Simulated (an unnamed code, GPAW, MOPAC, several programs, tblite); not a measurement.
# BaF2 (a single layer) from cheap methods to r2SCAN, part 2 of 2

BaF2 as a single layer in vacuum is computed with 7 methods, from the cheapest up to r2SCAN.

Several programs; a static lattice, no spin polarisation.

## 6. coarse PBE (low cutoff and mesh, the unnamed code)

Input file input.yaml:

```yaml
crystal:
  lattice:
    - [3.9429568827, 0.0, 0.0]
    - [-1.9714784414, 3.4147008265, 0.0]
    - [0.0, 0.0, 30.2798258392]
  atoms:
    - { symbol: Ba, position: [0.3333333333, 0.6666666667, 0.2972276012] }
    - { symbol: F, position: [0.6666666667, 0.3333333333, 0.3392795008] }
    - { symbol: F, position: [0.6666666667, 0.3333333333, 0.2551757017] }
  periodic: [true, true, false]
kpoints:
  mp_grid: { grid: [6, 6, 1] }
  band_path:
    path:
      - [0.0, 0.0, 0.0]
      - [0.5, 0.0, 0.0]
      - [0.3333333333, 0.3333333333, 0.0]
      - [0.1875, 0.1875, 0.0]
    npoints: 1
hamiltonian:
  xc: pbe
scf:
  occupations: { method: fermi_dirac, width: 0.02 }
  n_extra_bands: 4
output:
  forces: true
  stress: true
  eigenvalues: true
basis:
  ecutwfc: 260
```

Launch:

```sh
$ dft run input.yaml --threads 2 --pin off --max-ram 2764MiB --backend cpu --events-out ev --progress --plain --runs-dir out
```

What it wrote (excerpt; [...] marks lines left out):

```text
Warning: basis.ecutwfc = 260 eV is below the records' recommended 420 eV, and the density's cutoff is lower with it unless basis.ecutrho_ratio is high enough to keep the records' density cutoff: compare with a run at a higher cutoff
Warning: RAYON_NUM_THREADS=2 ignored (pool sized by the plan → 2); use --threads N
scf.n_extra_bands = 4 over 12 filled bands (N_el = 24.0): the run solves 16 bands
[...]
Pseudopotentials: kind: paw
Pseudopotential: Ba, paw, valence charge 10, recommended cutoff 420 eV (normal), Ba.paw
Pseudopotential: F, paw, valence charge 7, recommended cutoff 420 eV (normal), F.paw
Functional definition: PBE
[...]
Crystal: 3 atoms, lattice volume = 407.688 Å³
Basis set: ecut = 260 eV, 3859 PW (Γ), exchange–correlation on 48×48×320 points (8 copies of the dense FFT grid, shifted against one another)
Bands: 16, of which v1, the nominal top of the filled ones, is band 12 counted from 1 (11 counted from 0)
Symmetry: 12 space group operations
[...]
the search or the solves at the SCF's close seem to have found levels that the self-consistency loop had missed (the run counts 1). By its estimate they hold under 1e-12 electrons; where the run keeps them, the occupations were computed again with them
[...]
NSCF: frozen V_eff on 4 k-points
SCF converged after 7 iterations
Free energy (F): -7566.854248 eV
[...]
E sigma→0 (E₀):  -7566.854248 eV
Fermi energy:    -5.517149 eV
[...]
--- Forces (eV/Å), atoms counted from 1 ---
  atom   1  Ba     0.00000000    -0.00000000     0.00000000
  atom   2  F      0.00000000     0.00000000     0.15246715
  atom   3  F      0.00000000     0.00000000    -0.15246715
[...]
--- 2D stress c σ (N/m, compression-positive) ---
        0.605934      -0.000000       0.000000
       -0.000000       0.605934       0.000000
        0.000000       0.000000       0.000000
  P = ½ c Tr σ = 0.6059 N/m
--- Band table (eV; the first three rows and the last of 7) ---
  k-point 0: bands = ["-32.5300", "-28.0655", "-27.9552", "-17.2018", "-17.1886", "-17.1886", "-10.0518", "-9.5155", "-9.5155", "-9.4474", "-9.4474", "-8.4702", "-2.6451", "-1.2484 (-1.2475°)", "-0.7972", "-0.0964"]
[...]
  ° read free of the cell's end (the report's vacuum.weakly_bound_levels)
```

Wall time 2.1 s (2 threads of Arm Neoverse V1, shared host); peak memory 0.37 GiB.

Gap 5.80 eV.

## 7. PBE (plane waves, the unnamed code)

input.yaml: that of step 6 with these lines changed.

```diff
@@ -11,3 +11,3 @@
 kpoints:
-  mp_grid: { grid: [6, 6, 1] }
+  mp_grid: { grid: [12, 12, 1] }
   band_path:
@@ -22,3 +22,3 @@
 scf:
-  occupations: { method: fermi_dirac, width: 0.02 }
+  occupations: { method: fixed }
   n_extra_bands: 4
@@ -28,3 +28 @@
   eigenvalues: true
-basis:
-  ecutwfc: 260
```

Launch:

```sh
$ dft run input.yaml --threads 2 --pin off --max-ram 2764MiB --backend cpu --events-out ev --progress --plain --runs-dir out
```

What it wrote (excerpt; [...] marks lines left out):

```text
Warning: RAYON_NUM_THREADS=2 ignored (pool sized by the plan → 2); use --threads N
scf.n_extra_bands = 4 over 12 filled bands (N_el = 24.0): the run solves 16 bands
[...]
[... 4 set-up lines as earlier in the session ...]
[...]
Crystal: 3 atoms, lattice volume = 407.688 Å³
Basis set: ecut = 420 eV, 8081 PW (Γ), exchange–correlation on 54×54×432 points (8 copies of the dense FFT grid, shifted against one another)
Bands: 16, of which v1, the nominal top of the filled ones, is band 12 counted from 1 (11 counted from 0)
[... 1 set-up line as earlier in the session ...]
Space group: P-6m2 (ITA 187), of the structure as read, at distance tolerance 7.4e-5 Å
k-points: 19 of 144 (time reversal used)
[...]
NSCF: frozen V_eff on 4 k-points
SCF converged after 7 iterations
Free energy (F): -7571.286370 eV
[...]
E sigma→0 (E₀):  -7571.286370 eV
Fermi energy:    -8.328079 eV
[...]
--- Forces (eV/Å), atoms counted from 1 ---
  atom   1  Ba     0.00000000    -0.00000000     0.00000000
  atom   2  F      0.00000000     0.00000000     0.11535848
  atom   3  F      0.00000000     0.00000000    -0.11535848
[...]
--- 2D stress c σ (N/m, compression-positive) ---
        0.482176      -0.000000       0.000000
       -0.000000       0.482176       0.000000
        0.000000       0.000000       0.000000
  P = ½ c Tr σ = 0.4822 N/m
--- Band table (eV; the first three rows and the last of 19) ---
  k-point 0: bands = ["-32.4419", "-27.6091", "-27.5274", "-17.1173", "-17.1171", "-17.1171", "-9.9371", "-9.4602", "-9.4602", "-9.3100", "-9.3100", "-8.3700", "-2.5647", "-1.1795 (-1.1795°)", "-0.6991", "0.1758"]
[...]
  ° read free of the cell's end (the report's vacuum.weakly_bound_levels)
```

Wall time 9.6 s (2 threads of Arm Neoverse V1, shared host); peak memory 0.54 GiB.

Gap 5.76 eV.

## 8. r2SCAN (plane waves, the unnamed code)

input.yaml: that of step 7 with these lines changed.

```diff
@@ -20,3 +20,3 @@
 hamiltonian:
-  xc: pbe
+  xc: r2scan
 scf:
```

Launch:

```sh
$ dft run input.yaml --threads 2 --pin off --max-ram 2764MiB --backend cpu --events-out ev --progress --plain --runs-dir out
```

What it wrote (excerpt; [...] marks lines left out):

```text
Warning: RAYON_NUM_THREADS=2 ignored (pool sized by the plan → 2); use --threads N
scf.n_extra_bands = 4 over 12 filled bands (N_el = 24.0): the run solves 16 bands
[...]
[... 1 set-up line as earlier in the session ...]
Pseudopotential: Ba, paw, valence charge 10, recommended cutoff 500 eV (meta_gga), Ba.paw
Pseudopotential: F, paw, valence charge 7, recommended cutoff 500 eV (meta_gga), F.paw
Functional definition: r2SCAN
[...]
Crystal: 3 atoms, lattice volume = 407.688 Å³
Basis set: ecut = 500 eV, 10305 PW (Γ), exchange–correlation on 120×120×900 points (64 copies of the dense FFT grid, shifted against one another)
Bands: 16, of which v1, the nominal top of the filled ones, is band 12 counted from 1 (11 counted from 0)
[... 2 set-up lines as earlier in the session ...]
k-points: 19 of 144 (time reversal used)
[...]
NSCF: frozen V_eff on 4 k-points
SCF converged after 6 iterations
Free energy (F): -7589.433783 eV
[...]
E sigma→0 (E₀):  -7589.433783 eV
Fermi energy:    -8.760704 eV
[...]
--- Forces (eV/Å), atoms counted from 1 ---
  atom   1  Ba    -0.00000000    -0.00000000     0.00000000
  atom   2  F      0.00000000     0.00000000     0.00036304
  atom   3  F      0.00000000     0.00000000    -0.00036304
[...]
--- 2D stress c σ (N/m, compression-positive) ---
        0.002002      -0.000000       0.000000
       -0.000000       0.002002       0.000000
        0.000000       0.000000       0.000000
  P = ½ c Tr σ = 0.0020 N/m
--- Band table (eV; the first three rows and the last of 19) ---
  k-point 0: bands = ["-33.4770", "-29.1884", "-29.0608", "-17.7104", "-17.7018", "-17.7018", "-10.3554", "-9.8788", "-9.8788", "-9.7372", "-9.7372", "-8.7960", "-2.3474", "-0.8598 (-0.8598°)", "-0.2741", "0.2770"]
[...]
  ° read free of the cell's end (the report's vacuum.weakly_bound_levels)
```

Run time: 24 s. Hardware: 2 threads of Arm Neoverse V1, shared host; peak memory 1.3 GiB.

Gap 6.41 eV.

## 9. GFN1-xTB (tblite): no result

Input file run.py:

```python
import json
from ase import Atoms
from ase.build import make_supercell
from ase.units import Bohr, GPa, Hartree
from tblite.interface import Calculator

atoms = Atoms(['Ba', 'F', 'F'],
              cell=[[3.94295688, 0.0, 0.0], [-1.97147844, 3.41470083, 0.0], [0.0, 0.0, 30.27982584]],
              scaled_positions=[[0.333333333, 0.666666667, 0.297227601], [0.666666667, 0.333333333, 0.339279501], [0.666666667, 0.333333333, 0.255175702]],
              pbc=True)
cluster = make_supercell(atoms, [[3, 0, 0], [0, 3, 0], [0, 0, 1]])
calc = Calculator('GFN1-xTB', cluster.numbers, cluster.positions / Bohr, lattice=cluster.cell[:] / Bohr, periodic=cluster.pbc)
calc.set('temperature', 0.02 / Hartree)
calc.set('max-iter', 150)
res = calc.singlepoint()
levels = res.get('orbital-energies') * Hartree
nv = round(res.get('orbital-occupations').sum() / 2)
cells = len(cluster) // len(atoms)
out = {'energy_per_cell': res.get('energy') * Hartree / cells, 'homo': levels[nv - 1], 'lumo': levels[nv],
       'stress': (-res.get('virial') * Hartree / cluster.get_volume() / GPa).tolist(), 'charges': res.get('charges')[:len(atoms)].tolist(), 'electrons': 2 * nv / cells}
json.dump(out, open('results.json', 'w'))
for key, value in out.items():
    print(key, value)
```

Launch:

```sh
$ python run.py
```

What it wrote:

```text
[... start of the log left out ...]
------------------------------------------------------------
  cycle        total energy    energy error   density error
------------------------------------------------------------
      1     0.5740634694638E-02   0.0000000E+00        Infinity
------------------------------------------------------------

tblite.exceptions.TBLiteRuntimeError: (sygvd) failed to solve eigenvalue problem. info=55
```

The program failed.

## 10. GLLB-SC (GPAW): no result

Input file run.py:

```python
import json
from ase import Atoms
from gpaw import GPAW, PW, FermiDirac

atoms = Atoms(['Ba', 'F', 'F'],
              cell=[[3.94295688, 0.0, 0.0], [-1.97147844, 3.41470083, 0.0], [0.0, 0.0, 30.27982584]],
              scaled_positions=[[0.333333333, 0.666666667, 0.297227601], [0.666666667, 0.333333333, 0.339279501], [0.666666667, 0.333333333, 0.255175702]],
              pbc=True)
calc = GPAW(mode=PW(400), xc='GLLBSC', kpts={'size': (6, 6, 1), 'gamma': True},
            occupations=FermiDirac(0.02), maxiter=100, legacy_gpaw=True, txt='gpaw.txt')
atoms.calc = calc
res = {'energy': atoms.get_potential_energy(force_consistent=True)}
res['electrons'] = calc.get_number_of_electrons()
res['k'] = calc.get_ibz_k_points().tolist()
res['levels'] = [calc.get_eigenvalues(kpt=i).tolist() for i in range(len(res['k']))]
points = [[0.0, 0.0, 0.0], [0.5, 0.0, 0.0], [0.333333, 0.333333, 0.0], [0.1875, 0.1875, 0.0]]
bands = calc.fixed_density(kpts=points, symmetry='off', nbands=round(res['electrons']) // 2 + 6, convergence={'bands': -2}, txt='bands.txt')
res['points'] = [bands.get_eigenvalues(kpt=i).tolist() for i in range(len(points))]
homo, lumo = bands.get_homo_lumo()
potential = calc.hamiltonian.xc.response.calculate_discontinuity_potential(homo, lumo)
res['discontinuity'] = bands.hamiltonian.xc.response.calculate_discontinuity(potential)
json.dump(res, open('results.json', 'w'))
print('free energy (eV):', round(res['energy'], 5))
```

Launch:

```sh
$ python run.py
```

What it wrote:

```text
[... start of the log left out ...]
iter:  87   -13.487571c  -2.42  -3.13
iter:  88   -13.487179c  -2.42  -3.10
iter:  89   -13.487555c  -2.42  -3.14
iter:  90   -13.487040c  -2.43  -3.10
iter:  91   -13.488146c  -2.40  -3.14
iter:  92   -13.487990c  -2.37  -3.04
iter:  93   -13.487660c  -2.38  -3.06
iter:  94   -13.487227c  -2.40  -3.10
iter:  95   -13.487731c  -2.40  -3.13
iter:  96   -13.487177c  -2.41  -3.09
iter:  97   -13.487560c  -2.41  -3.14
iter:  98   -13.487169c  -2.42  -3.10
iter:  99   -13.487685c  -2.42  -3.13
iter: 100   -13.488992c  -2.37  -3.10

Did not converge!

Here are some tips:

1) Make sure the geometry and spin-state is physically sound.
2) Use less aggressive density mixing.
3) Solve the eigenvalue problem more accurately at each scf-step.
4) Use a smoother distribution function for the occupation numbers.
5) Try adding more empty states.
6) Use enough k-points.
7) Don't let your structure optimization algorithm take too large steps.
8) Solve the Poisson equation more accurately.
9) Better initial guess for the wave functions.

See details here:

gpaw.KohnShamConvergenceError: Did not converge!  See text output for help.
```

The run did not converge.

## 11. All methods side by side

Gap and time are those of the single point on the reference cell. Times are rough (shared host).

```
           method                 kind  gap (eV)  atoms computed  CPU time
              PM6       semi-empirical      5.06              27         -
              PM7       semi-empirical      6.17              27         -
GFN2-xTB (tblite)        tight binding      2.12              27         -
  PBE/single-zeta          small basis      5.50               3         -
       coarse PBE  low cutoff and mesh      5.80               3     3.9 s
              PBE          plane waves      5.76               3      19 s
           r2SCAN          plane waves      6.41               3      47 s
```

## 12. What came out

What follows sums up all 2 parts.

| quantity | value |
| --- | --- |
| r2SCAN | gap 6.41 eV |
| gap: nearest and farthest of the other methods | PM7 (-0.24 eV), GFN2-xTB (tblite) (-4.29 eV) |

Among the 5 methods compared for the gap (full PBE left aside), PM7 is nearest to r2SCAN and GFN2-xTB (tblite) farthest. A minimal basis or a coarse cutoff and mesh shifts results by its own error, so closeness to r2SCAN can be chance. Cluster runs see only the k-points that fold onto the zone centre, so their gaps can miss the band edges. r2SCAN is a yardstick, not the truth: it usually gives gaps below the measured ones. Spin-orbit coupling is left out throughout.
